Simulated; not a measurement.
# Si3W2: what a guessed cell relaxes into

The task: take a trial cell of Si3W2 to zero force and stress.

Program: an electronic-structure code. Level of theory: DFT PBE, scalar-relativistic, plane waves, PAW. These are calculated values, not measurements.

## 1. The starting structure

The structure is cubic, space group Pm-3m (No. 221). Conventional cell: a = 6.980 Å, b = 6.980 Å, c = 6.980 Å, α = 90.00°, β = 90.00°, γ = 90.00°. Around Si (site symmetry 4mm) lie 2 W at 1.63 to 1.86 Å. Around W (site symmetry 4/mmm) lie 2 Si at 1.63 Å. W (site symmetry m-3m) is surrounded by 6 Si at 1.86 Å.

As a file:

```
Si W
1.0
     6.98005    0.00000    0.00000
     0.00000    6.98005    0.00000
     0.00000    0.00000    6.98005
Si W
6 4
Direct
  0.26604 0.00000 0.00000
  0.73396 0.00000 0.00000
  0.00000 0.26604 0.00000
  0.00000 0.73396 0.00000
  0.00000 0.00000 0.26604
  0.00000 0.00000 0.73396
  0.50000 0.00000 0.00000
  0.00000 0.50000 0.00000
  0.00000 0.00000 0.50000
  0.00000 0.00000 0.00000
```

A structure generator made this guess: random cell by space group and Wyckoff sites (Pm-3m, No. 221). The dimensions are guesses.

## 2. Probe: one point on a coarse mesh

input.yaml reads:

```yaml
crystal:
  lattice:
    - [6.98004795, 0.0, 0.0]
    - [0.0, 6.98004795, 0.0]
    - [0.0, 0.0, 6.98004795]
  atoms:
    - { symbol: Si, position: [0.26603731, 0.0, 0.0] }
    - { symbol: Si, position: [0.73396269, 0.0, 0.0] }
    - { symbol: Si, position: [0.0, 0.26603731, 0.0] }
    - { symbol: Si, position: [0.0, 0.73396269, 0.0] }
    - { symbol: Si, position: [0.0, 0.0, 0.26603731] }
    - { symbol: Si, position: [0.0, 0.0, 0.73396269] }
    - { symbol: W, position: [0.5, 0.0, 0.0] }
    - { symbol: W, position: [0.0, 0.5, 0.0] }
    - { symbol: W, position: [0.0, 0.0, 0.5] }
    - { symbol: W, position: [0.0, 0.0, 0.0] }
basis:
  ecutwfc: 420
kpoints:
  mp_grid: { grid: [4, 4, 4] }
hamiltonian:
  xc: pbe
scf:
  occupations: { method: gaussian, width: 0.1 }
  lower_state_search: "off"
output:
  forces: true
  stress: true
  eigenvalues: true
```

Run with:

```console
> dft run input.yaml --threads 1 --pin off --max-ram 2560MiB --backend cpu --events-out ev --progress --plain --runs-dir out
```

Output (excerpt; [...] marks lines left out):

```text
Warning: RAYON_NUM_THREADS=1 ignored (pool sized by the plan → 1); use --threads N
[...]
Pseudopotentials: kind: paw
Pseudopotential: Si, paw, valence charge 4, recommended cutoff 420 eV (normal), Si.paw
Pseudopotential: W, paw, valence charge 14, recommended cutoff 420 eV (normal), W.paw
Functional definition: PBE
[...]
Crystal: 10 atoms, lattice volume = 340.075 Å³
Basis set: ecut = 420 eV, 6667 PW (Γ), exchange–correlation on 96×96×96 points (8 copies of the dense FFT grid, shifted against one another)
Bands: 50, of which v1, the nominal top of the filled ones, is band 40 counted from 1 (39 counted from 0)
Symmetry: 48 space group operations
Space group: Pm-3m (ITA 221), of the structure as read, at distance tolerance 7.0e-5 Å
[...]
Entropy (-TS):   -0.081442 eV (-8.144 meV/atom)
Fermi energy:    4.000729 eV
[...]
--- Forces (eV/Å), atoms counted from 1 ---
  atom   1  Si   -18.79098436    -0.00000000     0.00000000
  atom   2  Si    18.79098436     0.00000000     0.00000000
  atom   3  Si     0.00000000   -18.79098436     0.00000000
  atom   4  Si    -0.00000000    18.79098436     0.00000000
  atom   5  Si     0.00000000    -0.00000000   -18.79098436
  atom   6  Si     0.00000000    -0.00000000    18.79098436
  atom   7  W      0.00000000    -0.00000000     0.00000000
  atom   8  W      0.00000000    -0.00000000     0.00000000
[...]
--- Stress (GPa, compression-positive) ---
       86.219019      -0.000000      -0.000000
       -0.000000      86.219019       0.000000
        0.000000      -0.000000      86.219019
  P = ⅓ Tr σ = 86.2190 GPa (862.190 kbar)
--- Band table (eV; the first three rows and the last of 10) ---
[...]
```

It took 9 s on 1 thread of Arm Neoverse V2, shared host; peak memory 0.53 GiB.

Read-out: pressure 86.2 GPa, largest force 18.79 eV/Å, gap on this mesh none (metal). A guess like this is first relaxed loosely on the coarse mesh.

(Continued in part 2 of 3.)
